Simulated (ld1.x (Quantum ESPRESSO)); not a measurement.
**A PAW potential for gold, from input to tests**

Task: generate the file, and judge it by its errors in other configurations, its logarithmic derivatives, its ghosts and its cutoff.

Program: ld1.x (Quantum ESPRESSO) 7.5. Reference atom: LDA (PW92), scalar-relativistic, spherical and spin-unpolarised. All values are calculated.

## (1) Starting point

Typed settings, in words:

* element: gold (Au, Z = 79)
* type: PAW
* frozen core: [Kr] 4d10 4f14
* valence charge: 19
* reference configuration: 5s2 5p6 5d10 6s0.5 6p0 (charge +0.5)
* partial waves: 5s (bound): rcut 1.20, rcutus 1.30 bohr; 6s (bound): rcut 1.20, rcutus 1.30 bohr; 5p (bound): rcut 1.40, rcutus 1.75 bohr; 6p (bound, empty): rcut 1.40, rcutus 1.75 bohr; 5d (bound): rcut 1.40, rcutus 1.90 bohr; 5d channel at 0.7 Ry: rcut 1.40, rcutus 1.90 bohr
* local potential: all-electron potential smoothed inside 1.00 bohr (lloc = -1)
* core correction: a·sin(br)/r model core inside 1.25 bohr
* augmentation charge: BESSEL, radius 0.95 bohr

An earlier all-electron run gives the scale for the radii.

All-electron outer shells of the reference configuration (LDA (PW92), scalar-relativistic, ld1.x):

```
shell  level (eV)  outermost node (bohr)  outermost maximum (bohr)
   4d     -329.98                   0.20                      0.41
   5s     -112.91                   0.48                      0.84
   4f      -85.69                      –                      0.37
   5p      -64.22                   0.52                      0.96
   5d      -11.23                   0.56                      1.21
   6s       -9.74                   1.11                      2.27
   6p       -3.73                   1.32                      3.18
```

## (2) Generation

Au.in reads:

```
 &input
   title='Au', zed=79., rel=1, dft='PW', iswitch=3,
   config='[Xe] 4f14 5d10 6s0.5 6p0',
   nld=3, rlderiv=2.05, eminld=-10.0, emaxld=5.0, deld=0.04
 /
 &inputp
   pseudotype=3, lpaw=.true., tm=.true., lloc=-1, rcloc=1.00,
   nlcc=.true., rcore=1.25,
   which_augfun='BESSEL', rmatch_augfun=0.95,
   file_pseudopw='Au.UPF', file_wfcaegen='ae.wfc', file_wfcncgen='nc.wfc', file_beta='beta', file_chi='chi', file_wfcusgen='us.wfc'
 /
6
5S  1  0   2.00   0.00  1.20  1.30  0.0
6S  2  0   0.50   0.00  1.20  1.30  0.0
5P  2  1   6.00   0.00  1.40  1.75  0.0
6P  3  1   0.00   0.00  1.40  1.75  0.0
5D  3  2  10.00   0.00  1.40  1.90  0.0
5D  3  2   0.00   0.70  1.40  1.90  0.0
 &test
   configts(1)='5s2 5p6 5d10 6s0.5 6p0'
 /
```

Run with:

```console
$ ld1.x < Au.in > Au.out
```

Output in Au.out (without the banner and most projector matrices):

```text
     Program LD1 v.7.5
     --------------------------- All-electron run ----------------------------

     Au
     scalar relativistic calculation

     atomic number is 79.00
     dft =PW   lsd =0 sic =0 latt =0  beta=0.20 tr2=1.0E-14
     Exchange-correlation= PW
                           (   1   4   0   0   0   0   0)
     mesh =1279 r(mesh) = 100.03820 a.u. xmin = -7.00 dx = 0.01250
     1 Ry =  13.60569312 eV, c = 137.03599908

     n l     nl                  e(Ry)          e(Ha)          e(eV)
     1 0     1S 1( 2.00)     -5933.3810     -2966.6905    -80727.7612
     2 0     2S 1( 2.00)     -1047.2163      -523.6081    -14248.1031
     2 1     2P 1( 6.00)      -905.6125      -452.8063    -12321.4862
     3 0     3S 1( 2.00)      -247.3754      -123.6877     -3365.7144
     3 1     3P 1( 6.00)      -206.3145      -103.1572     -2807.0518
     4 0     4S 1( 2.00)       -53.8807       -26.9404      -733.0847
     4 1     4P 1( 6.00)       -40.4143       -20.2071      -549.8643
     3 2     3D 1(10.00)      -162.4082       -81.2041     -2209.6763
     5 0     5S 1( 2.00)        -8.2988        -4.1494      -112.9108
     5 1     5P 1( 6.00)        -4.7198        -2.3599       -64.2164
     4 2     4D 1(10.00)       -24.2528       -12.1264      -329.9762
     4 3     4F 1(14.00)        -6.2983        -3.1492       -85.6934
     5 2     5D 1(10.00)        -0.8254        -0.4127       -11.2307
     6 0     6S 1( 0.50)        -0.7156        -0.3578        -9.7365
     6 1     6P 1( 0.00)        -0.2743        -0.1371        -3.7318

     final scf error:  4.3E-15 reached in  33 iterations

     Etot =  -38002.436120 Ry,  -19001.218060 Ha, -517049.483781 eV

     Ekin =   42520.472524 Ry,   21260.236262 Ha,  578520.500604 eV
     Encl =  -94566.284532 Ry,  -47283.142266 Ha,-1286639.847121 eV
     Eh   =   14746.775605 Ry,    7373.387802 Ha,  200640.103430 eV
     Exc  =    -703.399717 Ry,    -351.699859 Ha,   -9570.240694 eV

     normalization and overlap integrals

     s(1S/1S) =  1.000000  <r> =   0.0169  <r2> =    0.0004  r(max) =   0.0104
     s(2S/2S) =  1.000000  <r> =   0.0712  <r2> =    0.0060  r(max) =   0.0604
     s(2P/2P) =  1.000000  <r> =   0.0643  <r2> =    0.0050  r(max) =   0.0501
     s(3S/3S) =  1.000000  <r> =   0.1840  <r2> =    0.0387  r(max) =   0.1704
     s(3P/3P) =  1.000000  <r> =   0.1852  <r2> =    0.0398  r(max) =   0.1683
     s(4S/4S) =  1.000000  <r> =   0.4073  <r2> =    0.1872  r(max) =   0.3841
     s(4P/4P) =  1.000000  <r> =   0.4339  <r2> =    0.2140  r(max) =   0.4038
     s(3D/3D) =  1.000000  <r> =   0.1677  <r2> =    0.0329  r(max) =   0.1378
     s(5S/5S) =  1.000000  <r> =   0.9260  <r2> =    0.9626  r(max) =   0.8441
     s(5P/5P) =  1.000000  <r> =   1.0723  <r2> =    1.3025  r(max) =   0.9565
     s(4D/4D) =  1.000000  <r> =   0.4586  <r2> =    0.2431  r(max) =   0.4088
     s(4F/4F) =  1.000000  <r> =   0.4987  <r2> =    0.3016  r(max) =   0.3746
     s(5D/5D) =  1.000000  <r> =   1.5987  <r2> =    3.0718  r(max) =   1.2129
     s(6S/6S) =  1.000000  <r> =   2.7147  <r2> =    8.4030  r(max) =   2.2661
     s(6P/6P) =  1.000000  <r> =   3.9455  <r2> =   18.0659  r(max) =   3.1758

     ------------------------ End of All-electron run ------------------------

     --------------------- Generating PAW atomic setup --------------------

      Generating local potential from pseudized AE potential:
      Matching radius rcloc =   1.0000

      Local pseudo, rcloc= 1.006 Estimated cut-off energy=    24.77 Ry

      Computing core charge for nlcc:

       r > 1.26 : true rho core
       r < 1.26 : rho core = a sin(br)/r    a=   1.70  b=   2.22

      Integrated core pseudo-charge :   1.15
      Wfc-us  5S rcutus= 1.291  Estimated cut-off energy=    32.05 Ry
      Wfc-us  6S rcutus= 1.291  Estimated cut-off energy=    60.56 Ry
      Wfc-us  5P rcutus= 1.743  Estimated cut-off energy=    28.44 Ry
      Wfc-us  6P rcutus= 1.743  Estimated cut-off energy=    52.60 Ry
      Wfc-us  5D rcutus= 1.879  Estimated cut-off energy=    32.94 Ry
      Wfc-us  5D rcutus= 1.879  Estimated cut-off energy=    45.67 Ry

     Required augmentation: BESSEL   radius:    0.950000
     Suggested rho cutoff for augmentation: 108.52 Ry

     Estimated PAW energy = -941.170590 Ryd

     The PAW screened D coefficients
    41.26250    13.33081     0.00000     0.00000     0.00000     0.00000
    13.33081     4.39139     0.00000     0.00000     0.00000     0.00000
     0.00000     0.00000     3.78524     3.81261     0.00000     0.00000
     0.00000     0.00000     3.81261     2.21758     0.00000     0.00000
     0.00000     0.00000     0.00000     0.00000     0.55587     0.58394
     0.00000     0.00000     0.00000     0.00000     0.58394     0.53820

     The PAW descreened D coefficients (US)
     2.40977     0.96264     0.00000     0.00000     0.00000     0.00000
     0.96264     0.32331     0.00000     0.00000     0.00000     0.00000
     0.00000     0.00000     9.50137    -3.05784     0.00000     0.00000
     0.00000     0.00000    -3.05784    -3.18375     0.00000     0.00000
     0.00000     0.00000     0.00000     0.00000     6.13684     4.08638
     0.00000     0.00000     0.00000     0.00000     4.08638     2.67571

     ------------------- End of pseudopotential generation -------------------

     [... the all-electron block is printed once more ...]


     Computing logarithmic derivative in   2.03770
     Computing logarithmic derivative in   2.03770
     Computing the partial wave expansion
     R is outside the sphere for l=    0 j= 0.00
     R is outside the sphere for l=    0 j= 0.00
     R is outside the sphere for l=    1 j= 0.00
     R is outside the sphere for l=    1 j= 0.00
     R is outside the sphere for l=    2 j= 0.00
     R is outside the sphere for l=    2 j= 0.00

     ---------------------- Testing the pseudopotential ----------------------

     Au
     scalar relativistic calculation

     atomic number is 79.00   valence charge is 19.00
     dft = SLA  PW   NOGX NOGC   lsd =0 sic =0 latt =0  beta=0.20 tr2=1.0E-14
     mesh =1279 r(mesh) = 100.03820 xmin = -7.00 dx = 0.01250

     n l     nl             e AE (Ry)        e PS (Ry)    De AE-PS (Ry)
     1 0     5S   1( 2.00)       -8.29879       -8.29880        0.00001
     2 1     5P   1( 6.00)       -4.71981       -4.71981       -0.00001
     3 2     5D   1(10.00)       -0.82544       -0.82544       -0.00000
     2 0     6S   1( 0.50)       -0.71562       -0.71561       -0.00001
     3 1     6P   1( 0.00)       -0.27428       -0.27428       -0.00000

     eps = 9.5E-15  iter = 10

     Etot =  -38002.436120 Ry,  -19001.218060 Ha, -517049.483781 eV
     Etotps =  -941.170588 Ry,    -470.585294 Ha,  -12805.278200 eV

     Ekin =     463.784171 Ry,     231.892086 Ha,    6310.105112 eV
     Encl =    -929.467452 Ry,    -464.733726 Ha,  -12646.048920 eV
     Ehrt =     227.912310 Ry,     113.956155 Ha,    3100.904950 eV
     Ecxc =    -703.399618 Ry,    -351.699809 Ha,   -9570.239342 eV
     (Ecc =      -0.963221 Ry,      -0.481610 Ha,     -13.105285 eV)

     ---------------------- End of pseudopotential test ----------------------
```

Wall time 3.4 s (1 thread, shared host). This counts the later configuration tests of the new file too.

Partial waves on a coarse radial grid (AE all-electron, PS pseudo):

```csv
r (bohr),6p AE,6p PS
0.095,0.0533,0.0225
0.190,0.0340,0.0859
0.285,-0.1108,0.1787
0.380,-0.1220,0.2846
0.475,-0.0337,0.3851
0.570,0.0755,0.4633
0.665,0.1611,0.5068
0.760,0.2087,0.5095
0.855,0.2197,0.4725
0.950,0.2014,0.4027
1.045,0.1627,0.3111
1.140,0.1110,0.2099
1.235,0.0523,0.1100
1.330,-0.0090,0.0189
1.425,-0.0701,-0.0599
1.520,-0.1290,-0.1268
1.615,-0.1845,-0.1844
1.710,-0.2358,-0.2358
1.805,-0.2828,-0.2828
1.900,-0.3252,-0.3252
1.995,-0.3632,-0.3632
2.090,-0.3968,-0.3968
2.185,-0.4263,-0.4263
2.280,-0.4519,-0.4519
2.375,-0.4740,-0.4740
2.470,-0.4926,-0.4926
```

(Part 1 of 2 ends here.)
